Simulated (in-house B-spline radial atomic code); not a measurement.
**Tm¹²⁺: density, ELF and screening along the radius**

Aim: the shell structure of Tm¹²⁺ in the radial density, the electron localisation function and the screened nuclear charge, under several settings.

Program: in-house B-spline radial atomic code version 1. Level of theory: several methods, spin-polarised, as named in each step; spherical all-electron atom at the radial basis limit. These are calculated values, not measurements, unless marked.

## 1. Starting point

| Property | Result |
| --- | --- |
| element | thulium (Z = 69) |
| charge | +12 |
| electrons | 57 |
| configuration | [Kr] 4d10 4f9 5s2 |
| nucleus | point (non-relativistic runs) or finite (X2C runs) |

The outer shells:

[Kr] 4d10 4f9 5s2
```
[Kr] core
4d [↑↓][↑↓][↑↓][↑↓][↑↓]
4f [↑↓][↑↓][↑ ][↑ ][↑ ][↑ ][↑ ]
5s [↑↓]
```

Where spins are not typed, each open shell is filled with up spins first.

## 2. PBE, X2C, [Kr] 4d10 4f9 5s2

The run's settings:

```ini
Z = 69
electrons = 57.0
configuration = [Kr] 4d10 4f9 5s2
hamiltonian = x2c
method = pbe,pbe
spin_polarised = True
nucleus = fermi
rms_radius = 5.2256
mass_number = 169
atomic_mass = 168.934218956
speed_of_light = 137.035999084
```

Started as:

```
> python run_scf.py task.json out
```

The settings of every run stand in task.json; they run in order.

Main fields of the result record, rounded:

```text
{
  "status": "converged",
  "scf [iteration, energy, orbital gradient]": [
    [1, -13438.0379731, 2.41],
    [2, -13482.250426, 1.84],
    [3, -13520.5431245, 0.377],
    [4, -13522.5247871, 0.104],
    [5, -13522.5799088, 0.0364],
    [6, -13522.5922049, 0.0187],
    [7, -13522.5971445, 0.000683],
    [8, -13522.5971515, 1.24e-05],
    [9, -13522.5971515, 8.24e-07],
    [10, -13522.5971515, 4.69e-08]
  ],
  "energy [hartree]": {"total": -13522.5971515, "kinetic": 14986.2561846, "nuclear": -33028.8798592, "coulomb": 4801.21429728, "xc": -281.187774158},
  "orbitals [hartree, bohr; first row names the columns]": [
    ["name", "occ", "eps", "<r>", "<r^2>", "<1/r>", "r_max"],
    ["1s up", 1.0, -2181.218, 0.019251, 0.00051615, 85.761, 0.011711],
    ["1s down", 1.0, -2181.2185, 0.019251, 0.00051615, 85.761, 0.011711],
    ["2s up", 1.0, -375.38432, 0.084147, 0.0084303, 19.91, 0.071743],
    ["2s down", 1.0, -375.38179, 0.084146, 0.0084299, 19.91, 0.071743],
    ["2p up", 3.0, -333.32092, 0.074916, 0.00687, 17.157, 0.058019],
    ["2p down", 3.0, -333.31929, 0.074914, 0.0068697, 17.158, 0.058019],
    ["3s up", 1.0, -91.334406, 0.22057, 0.055744, 7.163, 0.20346],
    ["3s down", 1.0, -91.228508, 0.22041, 0.055661, 7.17, 0.20337],
    ["3p up", 3.0, -78.529839, 0.21971, 0.056056, 6.4187, 0.20004],
    ["3p down", 3.0, -78.424477, 0.21951, 0.055955, 6.4252, 0.19993],
    ["3d up", 5.0, -62.309963, 0.1999, 0.046897, 6.012, 0.16326],
    ["3d down", 5.0, -62.22951, 0.19967, 0.04678, 6.0178, 0.16315],
    ["4s up", 1.0, -25.035599, 0.49422, 0.2757, 2.9894, 0.46364],
    ["4s down", 1.0, -24.827376, 0.4945, 0.27601, 2.9861, 0.46366],
    ["4p up", 3.0, -20.767667, 0.52159, 0.30917, 2.6796, 0.4835],
    ["4p down", 3.0, -20.564275, 0.52203, 0.3097, 2.676, 0.48353],
    ["4d up", 5.0, -14.990302, 0.55658, 0.35757, 2.3775, 0.49729],
    ["4d down", 5.0, -14.791013, 0.55762, 0.359, 2.3724, 0.49744],
    ["4f up", 7.0, -8.5857503, 0.61895, 0.45863, 1.9733, 0.47299],
    ["4f down", 2.0, -8.388142, 0.62412, 0.46748, 1.962, 0.47452],
    ["5s up", 1.0, -9.3686345, 1.055, 1.2386, 1.306, 1.0036],
    ["5s down", 1.0, -9.2586146, 1.0618, 1.2543, 1.2947, 1.0084]
  ],
  "sum_r [bohr^k]": {"-1": 493.4308, "1": 21.80103, "2": 13.60433},
  "radius_at_0.001 [bohr]": 2.116,
  "radius_enclosing_fraction [bohr]": {"0.5": 0.3086, "0.9": 0.7865, "0.99": 1.341},
  "slater [hartree]": {
    "F0(4f up,4f up)": 1.4719,
    "F2(4f up,4f up)": 0.73188,
    "F4(4f up,4f up)": 0.46612,
    "F6(4f up,4f up)": 0.33738,
    "F0(4f up,4f down)": 1.4662,
    "F2(4f up,4f down)": 0.72795,
    "F4(4f up,4f down)": 0.46336,
    "F6(4f up,4f down)": 0.3353,
    "F0(4f up,5s up)": 1.0035,
    "G3(4f up,5s up)": 0.15395,
    "F0(4f up,5s down)": 0.9983,
    "F0(4f down,4f down)": 1.4605,
    "F2(4f down,4f down)": 0.72408,
    "F4(4f down,4f down)": 0.46066,
    "F6(4f down,4f down)": 0.33327,
    "F0(4f down,5s up)": 1.0017,
    "F0(4f down,5s down)": 0.99653,
    "G3(4f down,5s down)": 0.15455,
    "F0(5s up,5s up)": 0.85011,
    "F0(5s up,5s down)": 0.84741,
    "F0(5s down,5s down)": 0.84474
  }
}
```

Run time: 0.3 s. Hardware: 1 thread, shared host.

radius_at_0.001 is where the density falls to 0.001 electrons per bohr³.

Fields along the radius, from the same record (one point in 2):

| r (bohr) | 4πr²n (1/bohr) | ELF | screened charge r·V (e) | reduced gradient s | 4πr²(n↑−n↓) |
| --- | --- | --- | --- | --- | --- |
| 0.00324 | 39.95 | 0.9990 | 67.44 | 0.6699 | -0.00008 |
| 0.00485 | 59.84 | 0.9977 | 66.72 | 0.6294 | -0.0001449 |
| 0.00725 | 80.84 | 0.9927 | 65.69 | 0.6344 | -0.0003082 |
| 0.0109 | 94.53 | 0.9651 | 64.25 | 0.6839 | -0.0007665 |
| 0.0162 | 92.18 | 0.7894 | 62.35 | 0.7448 | -0.001970 |
| 0.0243 | 81.97 | 0.3728 | 59.75 | 0.6380 | -0.004717 |
| 0.0363 | 92.93 | 0.4132 | 56.31 | 0.3192 | -0.008556 |
| 0.0543 | 121.9 | 0.7249 | 51.83 | 0.3290 | -0.008584 |
| 0.0812 | 111.6 | 0.5841 | 46.42 | 0.4876 | 0.01316 |
| 0.121 | 95.60 | 0.3647 | 40.18 | 0.2763 | 0.1916 |
| 0.182 | 110.7 | 0.7248 | 33.08 | 0.3218 | 1.263 |
| 0.272 | 62.92 | 0.3596 | 26.34 | 0.5593 | 4.380 |
| 0.406 | 58.12 | 0.5470 | 19.91 | 0.1680 | 8.056 |
| 0.607 | 46.75 | 0.6768 | 14.87 | 0.4927 | 7.300 |
| 0.908 | 13.95 | 0.3078 | 12.64 | 0.9080 | 2.998 |
| 1.36 | 2.400 | 0.1715 | 12.06 | 1.937 | 0.3992 |
| 2.03 | 0.09123 | 0.01281 | 12.00 | 8.729 | 0.008582 |
| 3.04 | 0.0001806 | 0.00001 | 12.00 | 101.6 | 0.00001 |

## 3. Hartree-Fock, X2C, [Kr] 4d10 4f9 5s2

Changes to the settings of step 2:

```diff
@@ -4,3 +4,3 @@
 hamiltonian = x2c
-method = pbe,pbe
+method = hf
 spin_polarised = True
```

Results of the run:

```text
{
  "status": "converged",
  "iterations": 11,
  "energy [hartree]": {"total": -13518.7660997, "kinetic": 14982.2062633, "nuclear": -33026.2505472, "coulomb": 4801.54531218, "exact_exchange": -276.267127976},
  "orbitals [hartree, bohr; first row names the columns]": [
    ["name", "occ", "eps", "<r>"],
    ["1s up", 1.0, -2202.4745, 0.019245],
    ["1s down", 1.0, -2202.476, 0.019245],
    ["2s up", 1.0, -383.82528, 0.084064],
    ["2s down", 1.0, -383.81982, 0.08406],
    ["2p up", 3.0, -340.49962, 0.074944],
    ["2p down", 3.0, -340.49604, 0.07494],
    ["3s up", 1.0, -95.378866, 0.21997],
    ["3s down", 1.0, -95.190498, 0.21967],
    ["3p up", 3.0, -81.952108, 0.21938],
    ["3p down", 3.0, -81.73958, 0.21896],
    ["3d up", 5.0, -64.97581, 0.19999],
    ["3d down", 5.0, -64.747164, 0.19929],
    ["4s up", 1.0, -26.99613, 0.49435],
    ["4s down", 1.0, -26.57379, 0.49448],
    ["4p up", 3.0, -22.427493, 0.52183],
    ["4p down", 3.0, -21.969464, 0.52245],
    ["4d up", 5.0, -16.220143, 0.55571],
    ["4d down", 5.0, -15.635282, 0.55819],
    ["4f up", 7.0, -9.2489261, 0.61344],
    ["4f down", 2.0, -8.9346159, 0.62265],
    ["5s up", 1.0, -9.5505327, 1.0659],
    ["5s down", 1.0, -9.4459209, 1.0741]
  ],
  "sum_r [bohr^k]": {"-1": 493.3746, "1": 21.77786, "2": 13.56596}
}
```

Wall time 0.5 s (1 thread, shared host).

Fields along the radius, from the same record (one point in 4):

| r (bohr) | 4πr²n (1/bohr) | ELF | screened charge r·V (e) | reduced gradient s | 4πr²(n↑−n↓) |
| --- | --- | --- | --- | --- | --- |
| 0.00325 | 40.04 | 0.9990 | 67.44 | 0.6684 | -0.0001951 |
| 0.00728 | 81.05 | 0.9927 | 65.68 | 0.6341 | -0.0006004 |
| 0.0163 | 92.05 | 0.7845 | 62.32 | 0.7456 | -0.003008 |
| 0.0365 | 93.26 | 0.4170 | 56.25 | 0.3160 | -0.01283 |
| 0.0817 | 111.1 | 0.5778 | 46.33 | 0.4894 | 0.007761 |
| 0.183 | 110.6 | 0.7281 | 32.98 | 0.3255 | 1.278 |
| 0.410 | 58.56 | 0.5619 | 19.75 | 0.1674 | 8.277 |
| 0.917 | 13.29 | 0.2937 | 12.61 | 0.9342 | 2.802 |
| 2.05 | 0.08401 | 0.01819 | 12.00 | 8.986 | 0.004655 |

## 4. BP86, X2C, [Kr] 4d10 4f9 5s2

Changes to the settings of step 3:

```diff
@@ -4,3 +4,3 @@
 hamiltonian = x2c
-method = hf
+method = b88,p86
 spin_polarised = True
```

Results of the run:

```text
{
  "status": "converged",
  "iterations": 9,
  "energy [hartree]": {"total": -13524.3594764, "kinetic": 14988.3278238, "nuclear": -33031.2811178, "coulomb": 4801.56252756, "xc": -282.968710013},
  "orbitals [hartree, bohr; first row names the columns]": [
    ["name", "occ", "eps", "<r>"],
    ["1s up", 1.0, -2181.5369, 0.01925],
    ["1s down", 1.0, -2181.5374, 0.01925],
    ["2s up", 1.0, -375.43228, 0.084142],
    ["2s down", 1.0, -375.42969, 0.08414],
    ["2p up", 3.0, -333.37362, 0.074909],
    ["2p down", 3.0, -333.37193, 0.074907],
    ["3s up", 1.0, -91.350299, 0.22056],
    ["3s down", 1.0, -91.246133, 0.2204],
    ["3p up", 3.0, -78.546332, 0.21969],
    ["3p down", 3.0, -78.442784, 0.2195],
    ["3d up", 5.0, -62.320556, 0.19989],
    ["3d down", 5.0, -62.241265, 0.19967],
    ["4s up", 1.0, -25.038651, 0.49418],
    ["4s down", 1.0, -24.834288, 0.49447],
    ["4p up", 3.0, -20.770587, 0.52156],
    ["4p down", 3.0, -20.571125, 0.52202],
    ["4d up", 5.0, -14.992359, 0.55662],
    ["4d down", 5.0, -14.797454, 0.55766],
    ["4f up", 7.0, -8.5888706, 0.61894],
    ["4f down", 2.0, -8.3962334, 0.62401],
    ["5s up", 1.0, -9.3749418, 1.0533],
    ["5s down", 1.0, -9.2680508, 1.0598]
  ],
  "sum_r [bohr^k]": {"-1": 493.4676, "1": 21.79712, "2": 13.59416}
}
```

Run time: 0.28 s. Hardware: 1 thread, shared host.

The record's radial tables, every 4th point:

```
r (bohr)  4πr²n (1/bohr)      ELF  screened charge r·V (e)  reduced gradient s  4πr²(n↑−n↓)
 0.00324           39.96   0.9990                    67.44              0.6699     -0.00009
 0.00725           80.85   0.9927                    65.69              0.6344   -0.0003170
  0.0162           92.18   0.7893                    62.35              0.7447    -0.001894
  0.0363           92.94   0.4133                    56.31              0.3192    -0.008197
  0.0811           111.7   0.5853                    46.44              0.4874      0.01355
   0.181           110.9   0.7231                    33.17              0.3178        1.239
   0.406           58.13   0.5471                    19.91              0.1682        8.055
   0.907           14.02   0.3090                    12.64              0.9054        3.010
    2.03         0.08791  0.01208                    12.00               8.888     0.008357
```

## 5. LDA (VWN5), X2C, [Kr] 4d10 4f8 5s2 6f1

The run's settings:

```ini
Z = 69
electrons = 57.0
configuration = [Kr] 4d10 4f8 5s2 6f1
hamiltonian = x2c
method = lda,vwn
spin_polarised = True
nucleus = fermi
rms_radius = 5.2256
mass_number = 169
atomic_mass = 168.934218956
speed_of_light = 137.035999084
```

Results of the run:

```text
{
  "status": "converged",
  "iterations": 9,
  "energy [hartree]": {"total": -13507.4164115, "kinetic": 14964.8378417, "nuclear": -32955.6828368, "coulomb": 4754.09096881, "xc": -270.662385235},
  "orbitals [hartree, bohr; first row names the columns]": [
    ["name", "occ", "eps", "<r>"],
    ["1s up", 1.0, -2179.8962, 0.019269],
    ["1s down", 1.0, -2179.8968, 0.019269],
    ["2s up", 1.0, -375.93043, 0.084214],
    ["2s down", 1.0, -375.92408, 0.084211],
    ["2p up", 3.0, -334.08764, 0.074941],
    ["2p down", 3.0, -334.08319, 0.074938],
    ["3s up", 1.0, -92.157836, 0.22083],
    ["3s down", 1.0, -92.018136, 0.22065],
    ["3p up", 3.0, -79.416601, 0.21988],
    ["3p down", 3.0, -79.278152, 0.21965],
    ["3d up", 5.0, -63.220102, 0.2],
    ["3d down", 5.0, -63.111884, 0.19972],
    ["4s up", 1.0, -25.83, 0.49297],
    ["4s down", 1.0, -25.573384, 0.49338],
    ["4p up", 3.0, -21.562464, 0.51952],
    ["4p down", 3.0, -21.312549, 0.52018],
    ["4d up", 5.0, -15.780265, 0.55229],
    ["4d down", 5.0, -15.537407, 0.55366],
    ["4f up", 7.0, -9.3617695, 0.60331],
    ["4f down", 1.0, -9.1203306, 0.60874],
    ["5s up", 1.0, -9.8876293, 1.0362],
    ["5s down", 1.0, -9.7537249, 1.0428],
    ["6f up", 1.0, -3.0124253, 2.6838]
  ],
  "sum_r [bohr^k]": {"-1": 492.3331, "1": 23.64519, "2": 20.92198}
}
```

Wall time 0.28 s (1 thread, shared host).

Fields along the radius, from the same record (one point in 4):

```
r (bohr)  4πr²n (1/bohr)        ELF  screened charge r·V (e)  reduced gradient s  4πr²(n↑−n↓)
 0.00411           51.10     0.9984                    67.05              0.6401   -0.0003046
 0.00995           92.61     0.9763                    64.62              0.6690   -0.0009590
  0.0241           82.11     0.3790                    59.84              0.6435    -0.005407
  0.0583           124.2     0.7408                    50.99              0.3579    -0.008528
   0.141           103.8     0.5102                    37.68              0.2147       0.5468
   0.341           51.45     0.2871                    22.99              0.2503        8.555
   0.826           18.44     0.3729                    13.48              0.8355        4.696
    2.00          0.1553    0.00010                    12.26              0.2488      0.08420
    4.84         0.01930  0.0008365                    12.00               12.24      0.01930
```

## 6. r2SCAN, X2C, [Kr] 4d9 4f9 5s2 6f1

The run's settings:

```ini
Z = 69
electrons = 57.0
configuration = [Kr] 4d9 4f9 5s2 6f1
hamiltonian = x2c
method = r2scan
spin_polarised = True
nucleus = fermi
rms_radius = 5.2256
mass_number = 169
atomic_mass = 168.934218956
speed_of_light = 137.035999084
```

Results of the run:

```text
{
  "status": "converged",
  "iterations": 9,
  "energy [hartree]": {"total": -13510.3209296, "kinetic": 14973.1122226, "nuclear": -32953.162896, "coulomb": 4749.58684434, "xc": -279.857100513},
  "orbitals [hartree, bohr; first row names the columns]": [
    ["name", "occ", "eps", "<r>"],
    ["1s up", 1.0, -2185.2243, 0.019255],
    ["1s down", 1.0, -2185.2247, 0.019255],
    ["2s up", 1.0, -377.83121, 0.084124],
    ["2s down", 1.0, -377.79321, 0.084119],
    ["2p up", 3.0, -335.47378, 0.074924],
    ["2p down", 3.0, -335.44416, 0.074918],
    ["3s up", 1.0, -92.972451, 0.22024],
    ["3s down", 1.0, -92.817272, 0.22001],
    ["3p up", 3.0, -80.016688, 0.21948],
    ["3p down", 3.0, -79.858557, 0.2192],
    ["3d up", 5.0, -63.619329, 0.19986],
    ["3d down", 5.0, -63.480599, 0.19955],
    ["4s up", 1.0, -26.265808, 0.49257],
    ["4s down", 1.0, -25.908769, 0.4933],
    ["4p up", 3.0, -21.907735, 0.5188],
    ["4p down", 3.0, -21.558614, 0.51987],
    ["4d up", 5.0, -15.98848, 0.55125],
    ["4d down", 4.0, -15.64459, 0.55347],
    ["4f up", 7.0, -9.4174029, 0.60103],
    ["4f down", 2.0, -9.0836462, 0.60875],
    ["5s up", 1.0, -9.876894, 1.0344],
    ["5s down", 1.0, -9.7198514, 1.0453],
    ["6f up", 1.0, -2.971748, 2.7063]
  ],
  "sum_r [bohr^k]": {"-1": 492.3268, "1": 23.69233, "2": 21.10276}
}
```

Run time: 0.51 s. Hardware: 1 thread, shared host.

Meta-GGA runs start from a PBE run whose iterations are not counted.

The record's radial tables, every 4th point:

```csv
r (bohr),4πr²n (1/bohr),ELF,screened charge r·V (e),reduced gradient s,4πr²(n↑−n↓)
0.00412,51.34,0.9984,67.05,0.6397,0.0003961
0.00998,92.81,0.9760,64.61,0.6697,0.00006
0.0242,82.03,0.3751,59.81,0.6410,-0.0008954
0.0585,124.2,0.7430,50.96,0.3606,0.1613
0.142,103.7,0.5173,37.58,0.2106,1.217
0.343,51.63,0.2902,22.90,0.2469,8.289
0.832,17.98,0.3524,13.46,0.8381,4.421
2.01,0.1464,0.00008,12.27,0.2596,0.07426
4.88,0.01942,0.0008525,12.00,12.18,0.01942
```

## 7. The runs side by side

| run | total energy (hartree) | highest level (eV) | radius holding 50 / 90 / 99 % (bohr) | radius at n = 0.001 (bohr) | ELF minima on the full grid (bohr) |
| --- | --- | --- | --- | --- | --- |
| PBE, X2C, [Kr] 4d10 4f9 5s2 | -13522.5972 | -228.25 | 0.309 / 0.786 / 1.34 | 2.12 | 0.030, 0.12, 0.33 |
| Hartree-Fock, X2C, [Kr] 4d10 4f9 5s2 | -13518.7661 | -243.12 | 0.309 / 0.784 / 1.34 | 2.12 | 0.030, 0.12, 0.34 |
| BP86, X2C, [Kr] 4d10 4f9 5s2 | -13524.3595 | -228.47 | 0.309 / 0.787 / 1.34 | 2.11 | 0.030, 0.12, 0.33 |
| LDA (VWN5), X2C, [Kr] 4d10 4f8 5s2 6f1 | -13507.4164 | -81.972 | 0.309 / 0.809 / 2.69 | 3.85 | 0.030, 0.11, 0.34, 2.0 |
| r2SCAN, X2C, [Kr] 4d9 4f9 5s2 6f1 | -13510.3209 | -80.865 | 0.309 / 0.811 / 2.72 | 3.87 | 0.030, 0.11, 0.34, 2.0 |

In the first run ELF has 3 minima on the grid, which mark the borders between shells. On the record's full grid the screened charge (r times the electrostatic potential) falls from 68.9 near the nucleus to 12.00 at 3.7 bohr; far out it tends to the net charge, 12. The radius that holds 99 % of the electrons runs from 1.34 bohr (BP86, X2C, [Kr] 4d10 4f9 5s2) to 2.72 bohr (r2SCAN, X2C, [Kr] 4d9 4f9 5s2 6f1). The grid is coarse (about 22 % a step), so the places of minima are rough. For X2C runs ELF uses the non-relativistic kinetic energy density, and the fields carry no picture-change correction.
